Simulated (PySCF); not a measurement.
**C₂H₇FSi₂: NMR shifts, electronic excitations and K edges in gas and solvents**

Aim: compute the NMR shifts, electronic excitations and K edges of C₂H₇FSi₂ (`F[SiH2]/C=C/[SiH3]`), and see what a dielectric continuum does where one was used.

Programs: PySCF 2.14.0, with density-fitted response routines of our own. Each step states its level of theory. These are calculated values for one molecule, in the gas phase or a continuum, unless marked as measured. Atoms count from 0, in the outputs and in this text.

### 1 Starting geometry

12 atoms, charge 0, multiplicity 1; geometry from: GFN2-xTB.

Bonds of the start (Å): F0–Si1 1.61, Si1–C2 1.88, C2–C3 1.33, C3–Si4 1.88, Si1–H5 1.46, Si1–H6 1.46, C2–H7 1.08, C3–H8 1.08, Si4–H9 1.46, Si4–H10 1.47, Si4–H11 1.47.

### 2 Geometry optimisation at PBE0-D3(BJ)/def2-SVP

What the job is given:

```
{"job": {"xc": "PBE0", "basis": "def2-SVP", "d3": "d3bj", "grid": 1, "kind": "geom"}, "charge": 0, "multiplicity": 1}
F      2.620553    -0.673437     0.997525
Si     2.283131     0.372263    -0.183039
C      0.418474     0.394873    -0.391762
C     -0.437547    -0.336247     0.322513
Si    -2.309040    -0.326271     0.125276
H      2.975345    -0.157117    -1.350505
H      2.813820     1.643560     0.290594
H      0.016358     1.054292    -1.152578
H     -0.028520    -0.993750     1.081747
H     -2.673330     0.612955    -0.938092
H     -2.758740    -1.677922    -0.220414
H     -2.919305     0.086115     1.392708
```

The program printed:

```text
step   0  E = -758.51921529  max force = 0.015658
step   1  E = -758.52290755  max force = 0.004066
step   2  E = -758.52317194  max force = 0.000871
step   3  E = -758.52320362  max force = 0.001056
step   4  E = -758.52323377  max force = 0.000248
step   5  E = -758.52323593  max force = 0.000099
optimisation converged
```

Run time: 26 s. Hardware: 1 thread, shared host.

Step by step:

| step | energy from step 0 (eV) | largest force component (eV/Å) |
| --- | --- | --- |
| 0 | 0.0000 | 0.8052 |
| 1 | -0.1005 | 0.2091 |
| 2 | -0.1077 | 0.0448 |
| 3 | -0.1085 | 0.0543 |
| 4 | -0.1093 | 0.0128 |
| 5 | -0.1094 | 0.0051 |

Close pairs (by a distance rule), those that changed most:

| bond | before (Å) | after (Å) | change (Å) |
| --- | --- | --- | --- |
| Si1–H6 | 1.457 | 1.491 | +0.034 |
| Si1–H5 | 1.457 | 1.491 | +0.034 |
| Si4–H10 | 1.466 | 1.496 | +0.030 |
| Si4–H11 | 1.466 | 1.496 | +0.030 |
| Si4–H9 | 1.465 | 1.494 | +0.029 |
| F0–Si1 | 1.613 | 1.629 | +0.016 |
| C2–H7 | 1.084 | 1.100 | +0.016 |
| C3–H8 | 1.084 | 1.100 | +0.015 |

The next job starts from the end point, and lists it.

| at the end point | value |
| --- | --- |
| point group (found at 0.08 Å tolerance) | Cs |
| rotational constants (GHz, main isotopes) | 9.272, 1.133, 1.034 |
| dipole moment (D) | 1.31 |

### 3 NMR shieldings: PBE0/pcSseg-1 in methanol

What the job is given:

```
{"job": {"kind": "nmr", "xc": "PBE0", "basis": "pcSseg-1", "solvent": "methanol", "pop": true}, "charge": 0, "multiplicity": 1}
F      2.638958    -0.670392     0.985182
Si     2.370780     0.408392    -0.205704
C      0.528557     0.496548    -0.454869
C     -0.322559    -0.240349     0.281416
Si    -2.186623    -0.207229     0.082694
H      3.074154    -0.068825    -1.430254
H      2.936906     1.720224     0.219440
H      0.127041     1.169492    -1.226977
H      0.104983    -0.904593     1.046823
H     -2.542579     0.756401    -1.002416
H     -2.698783    -1.567454    -0.269482
H     -2.842787     0.212907     1.359214
```

Method: GIAO PBE0/pcSseg-1 NMR shielding, non-relativistic, IEF-PCM methanol.

The program printed:

```text
coarse grid: 10848 points
cycle   1  E = -758.7113424050  dE =  1.079e-01  |g| = 5.589e-01  |ddm| = 3.040e+00
cycle   2  E = -758.6655281316  dE =  4.581e-02  |g| = 7.973e-01  |ddm| = 8.946e-01
cycle   3  E = -758.7663963810  dE = -1.009e-01  |g| = 5.344e-02  |ddm| = 5.288e-01
cycle   4  E = -758.7668003571  dE = -4.040e-04  |g| = 2.679e-02  |ddm| = 5.937e-02
cycle   5  E = -758.7669698915  dE = -1.695e-04  |g| = 6.678e-03  |ddm| = 2.434e-02
cycle   6  E = -758.7669790250  dE = -9.133e-06  |g| = 2.553e-03  |ddm| = 6.538e-03
final grid: 95480 points
cycle   7  E = -758.8006192774  dE = -1.392e-05  |g| = 5.083e-03  |ddm| = 1.327e-02
cycle   8  E = -758.8006110695  dE =  8.208e-06  |g| = 7.535e-03  |ddm| = 9.305e-03
cycle   9  E = -758.8006256878  dE = -1.462e-05  |g| = 8.210e-04  |ddm| = 5.683e-03
cycle  10  E = -758.8006258497  dE = -1.619e-07  |g| = 1.770e-04  |ddm| = 7.335e-04
cycle  11  E = -758.8006258570  dE = -7.339e-09  |g| = 2.664e-05  |ddm| = 1.516e-04
cycle  12  E = -758.8006258571  dE = -6.730e-11  |g| = 1.559e-05  |ddm| = 3.091e-05
converged SCF energy = -758.8006258571

GIAO shielding tensors (ppm)
atom      isotropic    diamagn.    paramagn.     s11        s22        s33       span
  0 F      409.555     471.101     -61.547    384.950    415.385    428.329     43.378
  1 Si     360.093     877.437    -517.344    317.905    327.299    435.075    117.170
  2 C       26.495     260.706    -234.211    -96.738     22.600    153.623    250.361
  3 C       28.039     260.038    -231.999   -104.562      3.549    185.130    289.692
  4 Si     416.148     879.642    -463.494    364.977    418.301    465.166    100.189
  5 H       25.988      27.442      -1.454     23.053     24.418     30.494      7.441
  6 H       25.985      27.402      -1.417     23.057     24.413     30.485      7.429
  7 H       24.089      32.328      -8.239     20.833     24.152     27.281      6.448
  8 H       23.901      32.806      -8.905     19.858     22.870     28.973      9.116
  9 H       27.175      28.806      -1.631     24.343     26.221     30.962      6.619
 10 H       26.966      28.170      -1.205     24.225     25.196     31.476      7.252
 11 H       26.963      28.140      -1.177     24.220     25.193     31.477      7.257
```

Wall time 12 s (1 thread, shared host).

The references, computed at this level on geometries of the same kind, shield at (ppm): ¹H TMS 31.24, ¹³C TMS 185.5, ²⁹Si TMS 351.8, ¹⁹F CFCl3 180.5. Their shielding less the atom's gives the shift. The references are single molecules in the same continuum, so shifts against H2O, NH3, PH3, H3PO4 or CFCl3 are not on the usual liquid scales and can be off by tens of ppm. Atoms listed in one row are averaged.

| atoms | environment | σ (ppm) | δ (ppm) |
| --- | --- | --- | --- |
| C2 | alkene CH | 26.5 | 159.0 |
| C3 | alkene CH | 28.0 | 157.4 |
| H8 | hydrogen on an alkene CH | 23.90 | 7.34 |
| H7 | hydrogen on an alkene CH | 24.09 | 7.15 |
| H5, H6 | hydrogen on a silicon bonded to C, F | 25.99 | 5.25 |
| H9, H10, H11 | hydrogen on a silicon bonded to C | 27.03 | 4.21 |
| F0 | fluorine bonded to Si | 409.6 | -229.1 |
| Si1 | silicon bonded to C, F, 2 H | 360.1 | -8.3 |
| Si4 | silicon bonded to C, 3 H | 416.1 | -64.4 |

Charges from the same density, by scheme (e):

| atoms | Mulliken | IAO | Hirshfeld | ESP fit |
| --- | --- | --- | --- | --- |
| F0 | -0.46 | -0.55 | -0.21 | -0.34 |
| Si1 | 0.96 | 1.08 | 0.43 | 0.70 |
| C2 | -0.43 | -0.44 | -0.13 | -0.38 |
| C3 | -0.42 | -0.39 | -0.12 | -0.21 |
| Si4 | 0.55 | 0.60 | 0.31 | 0.35 |

Mayer bond orders: F0–Si1 0.87, Si1–C2 0.91, C2–C3 1.92, C3–Si4 0.89.

### 4 Nuclear shieldings: PBE0/pcSseg-1 in tetrahydrofuran

Settings changed since step 3:

```diff
@@ -1,2 +1,2 @@
-{"job": {"kind": "nmr", "xc": "PBE0", "basis": "pcSseg-1", "solvent": "methanol", "pop": true}, "charge": 0, "multiplicity": 1}
+{"job": {"kind": "nmr", "xc": "PBE0", "basis": "pcSseg-1", "solvent": "tetrahydrofuran", "pop": false}, "charge": 0, "multiplicity": 1}
 F      2.638958    -0.670392     0.985182
```

Method: GIAO PBE0/pcSseg-1 NMR shielding, non-relativistic, IEF-PCM tetrahydrofuran.

The program printed:

```text
coarse grid: 10848 points
cycle   1  E = -758.7104389570  dE =  1.087e-01  |g| = 5.600e-01  |ddm| = 3.040e+00
cycle   2  E = -758.6630385480  dE =  4.740e-02  |g| = 8.038e-01  |ddm| = 9.062e-01
cycle   3  E = -758.7658456107  dE = -1.028e-01  |g| = 5.450e-02  |ddm| = 5.381e-01
cycle   4  E = -758.7662638082  dE = -4.182e-04  |g| = 2.761e-02  |ddm| = 6.072e-02
cycle   5  E = -758.7664436970  dE = -1.799e-04  |g| = 7.181e-03  |ddm| = 2.530e-02
cycle   6  E = -758.7664544758  dE = -1.078e-05  |g| = 2.627e-03  |ddm| = 6.929e-03
cycle   7  E = -758.7664562897  dE = -1.814e-06  |g| = 2.912e-04  |ddm| = 2.305e-03
final grid: 95480 points
cycle   8  E = -758.8000967922  dE = -1.529e-05  |g| = 4.746e-03  |ddm| = 1.316e-02
cycle   9  E = -758.8000944607  dE =  2.331e-06  |g| = 5.494e-03  |ddm| = 9.054e-03
cycle  10  E = -758.8001028674  dE = -8.407e-06  |g| = 2.993e-04  |ddm| = 4.961e-03
cycle  11  E = -758.8001028755  dE = -8.141e-09  |g| = 1.810e-04  |ddm| = 3.139e-04
cycle  12  E = -758.8001028837  dE = -8.162e-09  |g| = 3.424e-05  |ddm| = 1.470e-04
cycle  13  E = -758.8001028839  dE = -2.553e-10  |g| = 9.845e-06  |ddm| = 3.390e-05
converged SCF energy = -758.8001028839

GIAO shielding tensors (ppm)
atom      isotropic    diamagn.    paramagn.     s11        s22        s33       span
  0 F      409.207     470.972     -61.766    384.442    414.900    428.278     43.836
  1 Si     360.445     877.431    -516.986    318.174    327.578    435.583    117.409
  2 C       26.896     260.732    -233.836    -96.385     23.649    153.425    249.810
  3 C       27.860     260.013    -232.153   -104.900      3.284    185.196    290.096
  4 Si     416.041     879.645    -463.604    364.755    418.165    465.202    100.447
  5 H       25.995      27.449      -1.454     23.061     24.425     30.501      7.440
  6 H       25.992      27.409      -1.417     23.065     24.419     30.492      7.427
  7 H       24.148      32.408      -8.260     20.874     24.237     27.332      6.458
  8 H       23.896      32.801      -8.906     19.836     22.874     28.977      9.141
  9 H       27.185      28.815      -1.630     24.353     26.234     30.967      6.614
 10 H       26.955      28.154      -1.199     24.212     25.183     31.469      7.257
 11 H       26.953      28.124      -1.171     24.208     25.180     31.470      7.261
```

Wall time 11 s (1 thread, shared host).

This run: δ C2 158.4, C3 157.4, F0 -229.2, Si1 -8.6, H8 7.35, H7 7.10 ppm.

### 5 Excited states and response: CAM-B3LYP/def2-SVPD

Settings changed since step 4:

```diff
@@ -1,2 +1,2 @@
-{"job": {"kind": "nmr", "xc": "PBE0", "basis": "pcSseg-1", "solvent": "tetrahydrofuran", "pop": false}, "charge": 0, "multiplicity": 1}
+{"job": {"kind": "uv", "xc": "CAM-B3LYP", "basis": "def2-SVPD", "dynamic": true, "nstates": 6, "ntriplets": 0}, "charge": 0, "multiplicity": 1}
 F      2.638958    -0.670392     0.985182
```

Method: TDDFT CAM-B3LYP/def2-SVPD, vertical, gas phase, core orbitals frozen in the response.

The program printed:

```text
coarse grid: 10848 points
cycle   1  E = -758.7529582706  dE =  9.857e-02  |g| = 5.309e-01  |ddm| = 4.073e+00
cycle   2  E = -758.7342004740  dE =  1.876e-02  |g| = 6.866e-01  |ddm| = 1.235e+00
cycle   3  E = -758.8105415720  dE = -7.634e-02  |g| = 5.190e-02  |ddm| = 5.702e-01
cycle   4  E = -758.8110451098  dE = -5.035e-04  |g| = 2.439e-02  |ddm| = 1.298e-01
cycle   5  E = -758.8111978468  dE = -1.527e-04  |g| = 6.333e-03  |ddm| = 3.817e-02
cycle   6  E = -758.8112081602  dE = -1.031e-05  |g| = 1.828e-03  |ddm| = 1.088e-02
cycle   7  E = -758.8112089966  dE = -8.364e-07  |g| = 4.342e-04  |ddm| = 2.576e-03
final grid: 95480 points
cycle   8  E = -758.9117410091  dE = -1.068e-05  |g| = 2.018e-03  |ddm| = 3.366e-02
cycle   9  E = -758.9117410514  dE = -4.224e-08  |g| = 2.073e-03  |ddm| = 6.070e-03
cycle  10  E = -758.9117421045  dE = -1.053e-06  |g| = 2.021e-04  |ddm| = 2.246e-03
cycle  11  E = -758.9117421105  dE = -5.990e-09  |g| = 1.055e-04  |ddm| = 2.997e-04
cycle  12  E = -758.9117421130  dE = -2.432e-09  |g| = 8.193e-06  |ddm| = 1.513e-04
cycle  13  E = -758.9117421130  dE = -2.728e-11  |g| = 3.019e-06  |ddm| = 2.484e-05
converged SCF energy = -758.9117421130

Static polarisability (au): isotropic 80.550, principal 64.566 69.246 107.839

Singlet excitations
state   eV       nm        f      main configurations
  1   5.9320    209.0   0.00004   H-1->L 0.97
  2   6.7383    184.0   0.60959   H->L 0.96
  3   7.1764    172.8   0.00063   H->L+1 0.92
  4   7.6383    162.3   0.05112   H-1->L+1 0.89
  5   7.7073    160.9   0.00067   H->L+2 0.81
  6   7.8609    157.7   0.00038   H-2->L 0.86
```

Run time: 22 s. Hardware: 1 thread, shared host.

The orbitals next to the gap, with their largest atomic shares:

| orbital | eV | atoms |
| --- | --- | --- |
| HOMO−3 | -11.24 | Si1 24 %, H5 15 %, H6 15 % |
| HOMO−2 | -11.17 | Si4 39 %, H9 34 %, H11 8 % |
| HOMO−1 | -9.99 | C3 23 %, C2 23 %, Si4 14 % |
| HOMO | -9.49 | C2 33 %, C3 32 %, Si4 8 % |
| LUMO | -0.01 | C3 32 %, C2 32 %, Si1 9 % |
| LUMO+1 | 0.85 | Si1 35 %, F0 10 %, Si4 9 % |
| LUMO+2 | 1.14 | Si4 31 %, Si1 18 %, C2 10 % |

With each of the 6 states as a Gaussian band of 0.4 eV half-width at 1/e, the curve within the window shown has maxima at 184 nm (ε 25,000) L/(mol cm). Beyond the last state computed it falls off for lack of states. The curve at chosen wavelengths:

(nm, ε (L/mol/cm)): (152, 392), (155, 933), (158, 1612), (162, 2236), (165, 2486), (168, 3249), (171, 5546), (174, 9962), (178, 17877), (181, 22798), (184, 24703), (187, 23033), (190, 18728), (194, 11738), (197, 7269), (200, 4078), (203, 2093), (206, 991), (210, 327), (213, 133), (216, 51), (219, 19), (222, 7), (226, 2), (229, 1), (232, 0)

Further results of this job:

| property | computed |
| --- | --- |
| dipole moment (D) | 1.45 |
| polarisability (Å³) | 11.94 |
| HOMO–LUMO gap (eV) | 9.48 |
| −ε(HOMO) (eV) | 9.49 |
| C6 with itself (au) | 2254 |

[end of part 1 of 2]
